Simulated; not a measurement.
# Te3S: a trial structure relaxed

Where does Te3S go from the start given, anti-ReO3 type (Pm-3m, No. 221)?

Computed with an electronic-structure code (DFT r2SCAN, scalar-relativistic, plane waves, PAW, unless a step's input says otherwise).

### 1 The system as given

Symmetry: Pm-3m, No. 221, cubic system. Conventional cell: a = 5.328 Å, b = 5.328 Å, c = 5.328 Å, α = 90.00°, β = 90.00°, γ = 90.00°. Te (site symmetry 4/mmm) has 2 S at 2.66 Å as nearest neighbours. Around S (site symmetry m-3m) lie 6 Te at 2.66 Å.

Structure file:

```cif
data_structure
_symmetry_space_group_name_H-M 'Pm-3m'
_symmetry_Int_Tables_number 221
_cell_length_a 5.3279
_cell_length_b 5.3279
_cell_length_c 5.3279
_cell_angle_alpha 90.000
_cell_angle_beta 90.000
_cell_angle_gamma 90.000
_cell_volume 151.24
loop_
_atom_site_label
_atom_site_type_symbol
_atom_site_symmetry_multiplicity
_atom_site_Wyckoff_symbol
_atom_site_fract_x
_atom_site_fract_y
_atom_site_fract_z
_atom_site_occupancy
Te1 Te 3 d 0.50000 0.00000 0.00000 1
S1 S 1 a 0.00000 0.00000 0.00000 1
```

This is candidate A: anti-ReO3 type (Pm-3m, No. 221).

### 2 Probe: one point at the start (candidate A)

The input, input.yaml:

```yaml
crystal:
  lattice:
    - [5.3279390012, 0.0, 0.0]
    - [0.0, 5.3279390012, 0.0]
    - [0.0, 0.0, 5.3279390012]
  atoms:
    - { symbol: Te, position: [0.5, 0.0, 0.0] }
    - { symbol: Te, position: [0.0, 0.5, 0.0] }
    - { symbol: Te, position: [0.0, 0.0, 0.5] }
    - { symbol: S, position: [0.0, 0.0, 0.0] }
basis:
  ecutwfc: 500
kpoints:
  mp_grid: { grid: [4, 4, 4] }
hamiltonian:
  xc: r2scan
scf:
  occupations: { method: gaussian, width: 0.1 }
  lower_state_search: "off"
output:
  forces: true
  stress: true
  eigenvalues: true
```

Command:

```console
> dft run input.yaml --threads 1 --pin off --max-ram 2560MiB --backend cpu --events-out ev --progress --plain --runs-dir out
```

Log, cut to the lines that bear on the results:

```text
Warning: RAYON_NUM_THREADS=1 ignored (pool sized by the plan → 1); use --threads N
[...]
Pseudopotentials: kind: paw
Pseudopotential: Te, paw, valence charge 16, recommended cutoff 500 eV (meta_gga), Te.paw
Pseudopotential: S, paw, valence charge 6, recommended cutoff 500 eV (meta_gga), S.paw
Functional definition: r2SCAN
[...]
Crystal: 4 atoms, lattice volume = 151.244 Å³
Basis set: ecut = 500 eV, 3887 PW (Γ), exchange–correlation on 160×160×160 points (64 copies of the dense FFT grid, shifted against one another)
Bands: 33, of which v1, the nominal top of the filled ones, is band 27 counted from 1 (26 counted from 0)
Symmetry: 48 space group operations
[...]
SCF converged after 6 iterations
Free energy (F): -21887.702130 eV
[...]
E sigma→0 (E₀):  -21887.698510 eV
Entropy (-TS):   -0.007240 eV (-1.810 meV/atom)
Fermi energy:    4.932141 eV
[...]
--- Forces (eV/Å), atoms counted from 1 ---
  atom   1  Te     0.00000000    -0.00000000    -0.00000000
  atom   2  Te     0.00000000     0.00000000     0.00000000
  atom   3  Te     0.00000000     0.00000000     0.00000000
  atom   4  S      0.00000000    -0.00000000    -0.00000000
[...]
--- Stress (GPa, compression-positive) ---
       -0.277019       0.000000      -0.000000
        0.000000      -0.277019       0.000000
        0.000000       0.000000      -0.277019
  P = ⅓ Tr σ = -0.2770 GPa (-2.770 kbar)
--- Band table (eV; the first three rows and the last of 10) ---
[...]
```

Wall time 3.9 s (1 thread of Intel Xeon 6975P-C (Granite Rapids), shared host); peak memory 0.69 GiB.

The probe gives pressure -0.3 GPa, largest force 0.00 eV/Å, gap on this mesh none (metal). By this gap the next run takes a mesh of 10×10×10.

### 3 Relaxing cell and atoms (candidate A)

input.yaml, as its differences from that of step 2:

```diff
@@ -13,3 +13,3 @@
 kpoints:
-  mp_grid: { grid: [4, 4, 4] }
+  mp_grid: { grid: [10, 10, 10] }
 hamiltonian:
@@ -18,3 +18,2 @@
   occupations: { method: gaussian, width: 0.1 }
-  lower_state_search: "off"
 output:
@@ -23 +22,10 @@
   eigenvalues: true
+  write_density: true
+  write_potential: true
+  elf: true
+  volumetric_format: npy
+relax:
+  adjacent_minimum: "off"
+  f_tol: 0.01
+  max_steps: 80
+  cell: { stress_tol: 0.05 }
```

Command:

```console
> dft run input.yaml --threads 1 --pin off --max-ram 2560MiB --backend cpu --events-out ev --progress --plain --runs-dir out
```

Log:

```text
Warning: RAYON_NUM_THREADS=1 ignored (pool sized by the plan → 1); use --threads N
Engine: dft, x86_64-unknown-linux-gnu
[... 4 set-up lines as earlier in the session ...]
  parameter k0 = 0.174
  parameter k1 = 0.065
  parameter a1 = 4.9479
  exchange = r2scan_x(k0 = k0, k1 = k1, a1 = a1)
  correlation = r2scan_c
Crystal: 4 atoms, lattice volume = 151.244 Å³
Basis set: ecut = 500 eV, 3887 PW (Γ), exchange–correlation on 160×160×160 points (64 copies of the dense FFT grid, shifted against one another)
Bands: 33, of which v1, the nominal top of the filled ones, is band 27 counted from 1 (26 counted from 0)
[... 1 set-up line as earlier in the session ...]
Space group: Pm-3m (ITA 221), of the structure as read, at distance tolerance 5.3e-5 Å
k-points: 56 of 1000
Non-local potential: Te, projectors of the file, l = 0: 2, l = 1: 2, l = 2: 2, l = 3: 2
Non-local potential: S, projectors of the file, l = 0: 2, l = 1: 2, l = 2: 2
PAW form: soft (Blöchl's): semilocal exchange-correlation on the pseudo side does not see the compensation charge
PAW frozen core: Te, regenerated for the run's functional (the file was generated under x = pbe(κ = 0.804, μ = 0.2195149727645171), c = pbe(β = 0.06672455060314922))
PAW frozen core: S, regenerated for the run's functional (the file was generated under x = pbe(κ = 0.804, μ = 0.2195149727645171), c = pbe(β = 0.06672455060314922))
PAW one-centre angular grid: Te, 590 points (default); XC on 160 Gauss nodes
PAW one-centre angular grid: S, 302 points (default); XC on 160 Gauss nodes
Initial density: superposition of atomic densities (neutral atoms: chi_scale 0, normalization atom), corrected by the library's trained network
Initial wavefunctions: pseudopotential atomic-orbital guess
Functional: x = r2scan, c = r2scan; τ floored in thin density (d = 2e-4 eV/Å³)
SCF iter   1: F=—  HF=-21887.425376 eV  |F-HF|=—  |Δ(HF+E_count)|=         —  Δρ=4.98e-3  dr2=1.08e-1  dr2_τ=6.01e-3  ethr=1.77e-3  ⟨swp⟩=7.4  Hψ=8406  notcnv=0  defer=6
preconditioner: auto → LDOS  [metal: Δε(μ)=0.026 eV  Ē_g=9.084 eV  σ=0.100 eV  W_gap=0.15  n_scr=26 (ndim 8)  ℏωp=14.8 eV  f_vac=0.174  D(μ)=3.82/eV (n_scr^D=26)  β→1.0]
SCF iter   2: F=—  HF=-21887.441343 eV  |F-HF|=—  |Δ(HF+E_count)|=   1.60e-2  Δρ=3.90e-3  dr2=5.05e-2  dr2_τ=3.96e-3  ethr=2.00e-4  ⟨swp⟩=3.0  Hψ=3408  notcnv=0  defer=40
SCF iter   3: F=—  HF=-21887.431525 eV  |F-HF|=—  |Δ(HF+E_count)|=   9.82e-3  Δρ=6.48e-4  dr2=1.13e-3  dr2_τ=1.58e-5  ethr=9.36e-5  ⟨swp⟩=2.0  Hψ=2164  notcnv=0  defer=40
SCF iter   4: F=—  HF=-21887.431800 eV  |F-HF|=—  |Δ(HF+E_count)|=   2.75e-4  Δρ=2.00e-4  dr2=8.43e-5  dr2_τ=9.59e-7  ethr=2.10e-6  ⟨swp⟩=2.0  Hψ=2499  notcnv=0  defer=40
SCF iter   5: F=—  HF=-21887.431803 eV  |F-HF|=—  |Δ(HF+E_count)|=   2.82e-6  Δρ=4.29e-5  dr2=4.17e-6  dr2_τ=1.24e-7  ethr=1.56e-7  ⟨swp⟩=2.0  Hψ=2414  notcnv=0  defer=40
SCF iter   6: F=—  HF=-21887.431805 eV  |F-HF|=—  |Δ(HF+E_count)|=   1.74e-6  Δρ=9.23e-6  dr2=1.20e-7  dr2_τ=4.45e-9  ethr=7.72e-9  ⟨swp⟩=2.0  Hψ=2496  notcnv=0  defer=40
SCF iter   7: F=-21887.431805 eV  HF=-21887.431805 eV  |F-HF|=1.59e-9  |Δ(HF+E_count)|=   1.71e-7  Δρ=2.43e-6  dr2=1.22e-8  dr2_τ=2.37e-10  ethr=1.85e-10  ⟨swp⟩=13.9  Hψ=13421  notcnv=0
SCF 1 converged in 7 iterations: F = -21887.431805 eV  dr2 = 1.22e-8
relax step   1: F+E_penalty+E_count = -21887.43180480 eV  Δ(F+E_penalty+E_count) = +0.000e0 eV  max|allowed force component| = 3.773e-29 eV/Å  Δτ_max = 0.0000 Å  P = -0.514 GPa  Ω = 151.244 Å³  (7 SCF iters, dr2 threshold 1.00e-7 eV, accepted)
Crystal: 4 atoms, lattice volume = 148.478 Å³
Basis set: ecut = 500 eV, 3791 PW (Γ), exchange–correlation on 160×160×160 points (64 copies of the dense FFT grid, shifted against one another)
Initial density: handed on by an earlier stage of this run
Initial wavefunctions: those handed on with the density
iter 1 solved again at ethr=2.00e-7 eV; its pass at ethr=3.10e-3 eV (dr2=1.08e-4 eV) is discarded
SCF iter   1: F=—  HF=-21887.428583 eV  |F-HF|=—  |Δ(HF+E_count)|=         —  Δρ=2.73e-4  dr2=8.09e-5  dr2_τ=2.11e-3  ethr=2.00e-7  ⟨swp⟩=3.1  Hψ=10084  notcnv=0
preconditioner: auto → LDOS  [metal: Δε(μ)=0.054 eV  Ē_g=9.164 eV  σ=0.100 eV  W_gap=0.29  n_scr=26 (ndim 8)  ℏωp=14.9 eV  f_vac=0.157  D(μ)=4.12/eV (n_scr^D=26)  β→1.0]
SCF iter   2: F=—  HF=-21887.435504 eV  |F-HF|=—  |Δ(HF+E_count)|=   6.92e-3  Δρ=2.44e-4  dr2=1.02e-4  dr2_τ=1.57e-6  ethr=1.50e-7  ⟨swp⟩=3.0  Hψ=4217  notcnv=0
SCF iter   3: F=—  HF=-21887.435498 eV  |F-HF|=—  |Δ(HF+E_count)|=   6.86e-6  Δρ=1.11e-4  dr2=2.01e-5  dr2_τ=1.83e-7  ethr=1.50e-7  ⟨swp⟩=2.9  Hψ=3440  notcnv=0
SCF iter   4: F=—  HF=-21887.435508 eV  |F-HF|=—  |Δ(HF+E_count)|=   1.07e-5  Δρ=5.54e-5  dr2=4.51e-6  dr2_τ=7.40e-8  ethr=3.72e-8  ⟨swp⟩=2.0  Hψ=2544  notcnv=0
SCF iter   5: F=—  HF=-21887.435508 eV  |F-HF|=—  |Δ(HF+E_count)|=   2.80e-7  Δρ=2.16e-5  dr2=7.42e-7  dr2_τ=7.02e-9  ethr=8.35e-9  ⟨swp⟩=2.7  Hψ=2531  notcnv=0
SCF iter   6: F=-21887.435508 eV  HF=-21887.435508 eV  |F-HF|=2.67e-9  |Δ(HF+E_count)|=   8.66e-9  Δρ=2.39e-6  dr2=9.55e-9  dr2_τ=9.06e-11  ethr=7.41e-10  ⟨swp⟩=10.4  Hψ=13170  notcnv=0
SCF 2 converged in 6 iterations: F = -21887.435508 eV  dr2 = 9.55e-9
relax step   2: F+E_penalty+E_count = -21887.43550847 eV  Δ(F+E_penalty+E_count) = -3.704e-3 eV  max|allowed force component| = 3.632e-30 eV/Å  Δτ_max = 0.0000 Å  P = +0.123 GPa  Ω = 148.478 Å³  energy of the carried Pulay correction = +2.365e-4 eV  (6 SCF iters, dr2 threshold 4.00e-7 eV, accepted)
Crystal: 4 atoms, lattice volume = 149.005 Å³
iter 1 solved again at ethr=1.43e-8 eV; its pass at ethr=3.10e-3 eV (dr2=7.72e-6 eV) is discarded
SCF iter   1: F=—  HF=-21887.435383 eV  |F-HF|=—  |Δ(HF+E_count)|=         —  Δρ=5.32e-5  dr2=3.10e-6  dr2_τ=7.89e-5  ethr=1.43e-8  ⟨swp⟩=3.0  Hψ=9684  notcnv=0
preconditioner: auto → LDOS  [metal: Δε(μ)=0.055 eV  Ē_g=9.136 eV  σ=0.100 eV  W_gap=0.29  n_scr=26 (ndim 8)  ℏωp=14.9 eV  f_vac=0.157  D(μ)=4.11/eV (n_scr^D=26)  β→1.0]
SCF iter   2: F=—  HF=-21887.435659 eV  |F-HF|=—  |Δ(HF+E_count)|=   2.76e-4  Δρ=4.91e-5  dr2=4.15e-6  dr2_τ=6.89e-8  ethr=5.74e-9  ⟨swp⟩=3.0  Hψ=4044  notcnv=0
SCF iter   3: F=—  HF=-21887.435659 eV  |F-HF|=—  |Δ(HF+E_count)|=   4.00e-7  Δρ=2.26e-5  dr2=8.40e-7  dr2_τ=7.34e-9  ethr=5.74e-9  ⟨swp⟩=2.9  Hψ=3411  notcnv=0
SCF iter   4: F=—  HF=-21887.435659 eV  |F-HF|=—  |Δ(HF+E_count)|=   3.72e-7  Δρ=1.37e-5  dr2=2.90e-7  dr2_τ=5.15e-9  ethr=1.56e-9  ⟨swp⟩=2.0  Hψ=2544  notcnv=0
SCF iter   5: F=—  HF=-21887.435659 eV  |F-HF|=—  |Δ(HF+E_count)|=   6.41e-9  Δρ=5.02e-6  dr2=4.09e-8  dr2_τ=3.26e-10  ethr=5.37e-10  ⟨swp⟩=2.6  Hψ=2515  notcnv=0
SCF iter   6: F=-21887.435659 eV  HF=-21887.435659 eV  |F-HF|=3.09e-10  |Δ(HF+E_count)|=   1.10e-9  Δρ=6.96e-7  dr2=8.26e-10  dr2_τ=6.61e-12  ethr=7.02e-11  ⟨swp⟩=8.7  Hψ=11650  notcnv=0
SCF 3 converged in 6 iterations: F = -21887.435659 eV  dr2 = 8.26e-10
relax step   3: F+E_penalty+E_count = -21887.43565934 eV  Δ(F+E_penalty+E_count) = -1.509e-4 eV  max|allowed force component| = 1.676e-30 eV/Å  Δτ_max = 0.0000 Å  P = -0.003 GPa  Ω = 149.005 Å³  energy of the carried Pulay correction = +1.911e-4 eV  (6 SCF iters, dr2 threshold 3.79e-8 eV, accepted)
Initial wavefunctions: pseudopotential atomic-orbital guess (no wavefunctions were taken with the density)
iter 1 solved again at ethr=4.20e-7 eV; its pass at ethr=3.10e-3 eV (dr2=2.27e-4 eV) is discarded
SCF iter   1: F=—  HF=-21887.435476 eV  |F-HF|=—  |Δ(HF+E_count)|=         —  Δρ=7.43e-6  dr2=1.04e-8  dr2_τ=6.94e-8  ethr=4.20e-7  ⟨swp⟩=3.0  Hψ=12724  notcnv=0
eigensolver tolerance schedule: the retry pair's looser diagonalisation over-reported the residual by 21795.75 of it (diagonalisation noise at an unbounded share of the residual, at the tolerance the schedule requests for it); recorded, not acted on — ethr = c·dr2/N_el stays at c = 1.0e-1
preconditioner: auto → LDOS  [metal: Δε(μ)=0.054 eV  Ē_g=9.138 eV  σ=0.100 eV  W_gap=0.29  n_scr=26 (ndim 8)  ℏωp=14.9 eV  f_vac=0.157  D(μ)=4.12/eV (n_scr^D=26)  β→1.0]
SCF iter   2: F=—  HF=-21887.435477 eV  |F-HF|=—  |Δ(HF+E_count)|=   1.19e-7  Δρ=7.44e-7  dr2=4.63e-10  dr2_τ=1.12e-10  ethr=1.93e-11  ⟨swp⟩=3.9  Hψ=5281  notcnv=0
SCF iter   3: F=—  HF=-21887.435477 eV  |F-HF|=—  |Δ(HF+E_count)|=  2.36e-10  Δρ=1.69e-7  dr2=4.14e-11  dr2_τ=1.80e-12  ethr=1.00e-12  ⟨swp⟩=10.0  Hψ=11271  notcnv=0
SCF iter   4: F=-21887.435477 eV  HF=-21887.435477 eV  |F-HF|=1.09e-11  |Δ(HF+E_count)|=  3.64e-12  Δρ=4.08e-8  dr2=1.47e-12  dr2_τ=2.28e-13  ethr=1.00e-12  ⟨swp⟩=6.0  Hψ=8123  notcnv=0
SCF 4 converged in 4 iterations: F = -21887.435477 eV  dr2 = 1.47e-12
relax step   4: F+E_penalty+E_count = -21887.43547661 eV  Δ(F+E_penalty+E_count) = +1.827e-4 eV  max|allowed force component| = 7.617e-30 eV/Å  Δτ_max = 0.0000 Å  P = -0.004 GPa  Ω = 149.005 Å³  stress off target by 4.39e-3 GPa  SCF on the basis re-selected at this cell (its energy is not comparable with the rows above)  (4 SCF iters)
basis re-selected at this cell: Δ(F+E_penalty+E_count) = +1.827e-4 eV, ΔP = -0.001 GPa vs the last step (what re-selecting the basis moved, of the pressure what is left beyond the Pulay correction that the steps carried, after the strain that the cell walked since its last selection, with what the two solves' SCF thresholds leave and, on support functions, any second-order correction that the steps lacked; it is no measure of the basis error at this ecutwfc). This SCF's stress stands 4.39e-3 GPa from its target on what of the cell is left free (relax.cell.stress_tol is 5.00e-2 GPa) and its largest allowed force component is 7.62e-30 eV/Å (relax.f_tol is 1.00e-2 eV/Å): within both
SCF converged after 4 iterations
Free energy (F): -21887.435477 eV
Harris-Foulkes:  -21887.435477 eV  (|F-HF|=1.09e-11)
Internal energy: -21887.414891 eV  (E = F + TS)
E sigma→0 (E₀):  -21887.425184 eV
Entropy (-TS):   -0.020586 eV (-5.146 meV/atom)
Fermi energy:    5.279254 eV
--- Per-component energies (eV) ---
  E_band       = -988.391711
  E_kinetic    = 643.982905
  E_local      = -5127.328401  (includes V_loc(G=0)·N_el)
  E_nonlocal   = -903.289203
  E_hartree    = 2987.919455
  E_xc         = -433.509597
  E_vxc        = -425.222628  (∫ρ·V_xc dr)
  E_paw        = -14667.750566  (= ΣΔE_a)
  E_vpaw       = -1177.679563  (= ΣTr[D̂ρ^β])
  E_aug_tail   = -0.000111  (compensation charges beyond the density's cutoff)
  E_vtau       = 25.306361  (kinetic-family band-sum trace: ∫τ·v_τ [+ j·A + Jᵃ·Aᵃ] dr)
  E_ewald      = -4388.184173
  E_core_change = 0.744800  (= ΣΔE_core)
  E_smearing   = -0.020586  (= −TS)
  E_closure    = -0.000000  (closes the sum)
  Σ components = -21887.435477   (vs F -21887.435477, Δ=0.00e0)
--- Forces (eV/Å), atoms counted from 1 ---
  atom   1  Te    -0.00000000    -0.00000000    -0.00000000
  atom   2  Te    -0.00000000     0.00000000     0.00000000
  atom   3  Te     0.00000000    -0.00000000    -0.00000000
  atom   4  S      0.00000000     0.00000000     0.00000000
  max |Σ_I F_I| component: 9.50e-30 eV/Å
--- Stress (GPa, compression-positive) ---
       -0.004392      -0.000000      -0.000000
       -0.000000      -0.004392       0.000000
       -0.000000       0.000000      -0.004392
  P = ⅓ Tr σ = -0.0044 GPa (-0.044 kbar)
--- Band table (eV; the first three rows and the last of 56) ---
  k-point 0: bands = ["-32.6484", "-32.6349", "-32.6349", "-32.5628", "-32.5628", "-32.5628", "-32.5474", "-32.5474", "-32.5474", "-32.3243", "-32.3243", "-32.3234", "-32.3234", "-32.3234", "-32.3168", "-10.8145", "-5.0838", "-5.0838", "-4.1923", "-1.7604", "-1.7604", "-1.7604", "4.6329", "4.6329", "4.6329", "4.8133", "4.8133", "4.8133", "9.9651", "9.9892", "9.9892", "9.9892", "10.2649"]
  k-point 1: bands = ["-32.6481", "-32.6352", "-32.6349", "-32.5628", "-32.5624", "-32.5624", "-32.5478", "-32.5478", "-32.5474", "-32.3243", "-32.3242", "-32.3234", "-32.3234", "-32.3234", "-32.3170", "-10.7956", "-5.2245", "-5.0811", "-4.2877", "-1.7466", "-1.7466", "-1.3883", "4.5686", "4.5707", "4.5707", "4.7597", "4.7697", "4.7697", "9.6895", "10.0088", "10.1169", "10.1408", "10.1408"]
  k-point 2: bands = ["-32.6472", "-32.6359", "-32.6349", "-32.5628", "-32.5613", "-32.5613", "-32.5489", "-32.5489", "-32.5474", "-32.3243", "-32.3237", "-32.3234", "-32.3234", "-32.3234", "-32.3175", "-10.7443", "-5.5922", "-5.0740", "-4.3930", "-1.7094", "-1.7094", "-0.5081", "4.3409", "4.3409", "4.4120", "4.6262", "4.7472", "4.7472", "8.4096", "10.0621", "10.2158", "10.2158", "10.4941"]
  k-point 55: bands = ["-32.6391", "-32.6391", "-32.6391", "-32.5563", "-32.5563", "-32.5563", "-32.5539", "-32.5539", "-32.5539", "-32.3258", "-32.3222", "-32.3222", "-32.3216", "-32.3216", "-32.3216", "-10.1038", "-6.2790", "-6.2790", "-6.2790", "2.0015", "2.0015", "2.0015", "2.9254", "2.9254", "2.9254", "4.4058", "4.4058", "5.1620", "6.5096", "6.5096", "6.5096", "9.2463", "13.8286"]
--- Relaxed structure (3 steps of the walk, 3 accepted, 1 SCFs on fresh bases) ---
  F+E_penalty+E_count = -21887.43547661 eV   max|allowed force component| = 7.617e-30 eV/Å   (the final SCF, on the basis selected at the relaxed cell)
  cell:  # Å, volume = 149.0052 Å³
    - [5.301520297039616, -2.4074124304840445e-35, -4.493836536903551e-34]
    - [-2.4074124304840445e-35, 5.301520297039616, 0.0]
    - [-4.493836536903551e-34, 0.0, 5.301520297039616]
  atoms:
    - { symbol: Te, position: [0.5, -5.949316798526144e-35, -7.530780757629392e-36] }
    - { symbol: Te, position: [7.229549527320873e-35, 0.5, 4.518468454557907e-36] }
    - { symbol: Te, position: [3.9160059939693656e-35, 7.530780757956101e-37, 0.5] }
    - { symbol: S, position: [-7.530780757638705e-35, 1.2802327288003456e-35, -2.2592342272879957e-35] }
```

Wall time 66 s (1 thread of Intel Xeon 6975P-C (Granite Rapids), shared host); peak memory 0.86 GiB.

Step by step:

```
step  energy from step 1 (eV/cell)  largest force component (eV/Å)  pressure (GPa)  volume (Å³)
   1                        0.0000                          0.0000           -0.51       151.24
   2                       -0.0037                          0.0000            0.12       148.48
   3                       -0.0039                          0.0000            0.00       149.01
   4                       -0.0037                          0.0000            0.00       149.01
```

Step 1 is the start. Step 4 repeats the geometry before it on a plane-wave basis chosen anew for that cell, so its energy need not be comparable with the rows above.

|  | before | after | change |
| --- | --- | --- | --- |
| a (Å) | 5.328 | 5.302 | -0.5 % |
| b (Å) | 5.328 | 5.302 | -0.5 % |
| c (Å) | 5.328 | 5.302 | -0.5 % |
| volume (Å³/atom) | 37.81 | 37.25 | -1.5 % |
| shortest distance (Å) | 2.664 | 2.651 | -0.5 % |
| space group (0.01 Å) | Pm-3m | Pm-3m | same |

Forces and stress were held to the start's 48 operations: a distortion of lower symmetry was not tested.

Density in a lattice plane of the grid's cell (edges 5.30 and 5.30 Å, at 0.000 of the third edge), which holds Te and S.

Values in e/Å³, 12 rows by 12 columns:
```
 0.96  1.05  0.57  0.32  0.56  3.56  7.93  3.56  0.56  0.32  0.57  1.05
 0.79  0.57  0.27  0.17  0.28  0.62  0.94  0.62  0.28  0.17  0.27  0.57
 0.41  0.32  0.17  0.10  0.12  0.20  0.25  0.20  0.12  0.10  0.17  0.32
 0.77  0.56  0.28  0.12  0.07  0.06  0.07  0.06  0.07  0.12  0.28  0.56
 8.16  3.56  0.62  0.20  0.06  0.03  0.03  0.03  0.06  0.20  0.62  3.56
16.92  7.93  0.94  0.25  0.07  0.03  0.02  0.03  0.07  0.25  0.94  7.93
 8.16  3.56  0.62  0.20  0.06  0.03  0.03  0.03  0.06  0.20  0.62  3.56
 0.77  0.56  0.28  0.12  0.07  0.06  0.07  0.06  0.07  0.12  0.28  0.56
 0.41  0.32  0.17  0.10  0.12  0.20  0.25  0.20  0.12  0.10  0.17  0.32
 0.79  0.57  0.27  0.17  0.28  0.62  0.94  0.62  0.28  0.17  0.27  0.57
 0.96  1.05  0.57  0.32  0.56  3.56  7.93  3.56  0.56  0.32  0.57  1.05
 0.00  0.96  0.79  0.41  0.77  8.16 16.92  8.16  0.77  0.41  0.79  0.96
```
Columns run along the first of these edges and rows up along the second, over one cell in 12 and 12 even steps from the bottom left corner. Atoms in the plane (fractional): Te at (0.50, 1.00), Te at (0.00, 0.50), S at (1.00, 1.00).

ELF in the same plane.

Ten even steps from ' ' (0.00) to '@' (0.84):
```
..--##@@@@##++====--..      ..--====++##@@@@##--
%%%%@@@@%%**====++++==::::::==++++====**%%@@@@%%
@@@@@@%%**----==++****++++++****++==----**%%@@@@
%%%%##++--::..--++##############++--..::--++##%%
++++==--::....::==**%%%%@@%%%%**==::....::--==++
==========--::....--**##%%##**--....::--========
======++****++--....::--==--::....--++****++====
..::--++**####++::..  ......  ..::++####**++--::
    ..==**%%%%##++..          ..++##%%%%**==..  
::  ..--**%%@@%%++::          ::++%%@@%%**--..  
    ..==**%%%%##++..          ..++##%%%%**==..  
..::--++**####++::..  ......  ..::++####**++--::
======++****++--....::--==--::....--++****++====
==========--::....--**##%%##**--....::--========
++++==--::....::==**%%%%@@%%%%**==::....::--==++
%%%%##++--::..--++##############++--..::--++##%%
@@@@@@%%**----==++****++++++****++==----**%%@@@@
%%%%@@@@%%**====++++==::::::==++++====**%%@@@@%%
..--##@@@@##++====--..      ..--====++##@@@@##--
    ++@@@@%%++====--..  ::  ..--====++%%@@@@++  
```
Columns run along the first of these edges and rows up along the second, over one cell in 24 and 20 even steps from the bottom left corner. Atoms in the plane (fractional): Te at (0.50, 1.00), Te at (0.00, 0.50), S at (1.00, 1.00).

Both are smooth fields of the valence electrons: close to the nuclei they are not physical.

Maxima of ELF outside the ion cores: 0.85 in the shell around S, 0.8 Å from S; 0.79 beside Te, off the lines to its neighbours, 1.4 Å from Te.

(Continued in part 2 of 2.)
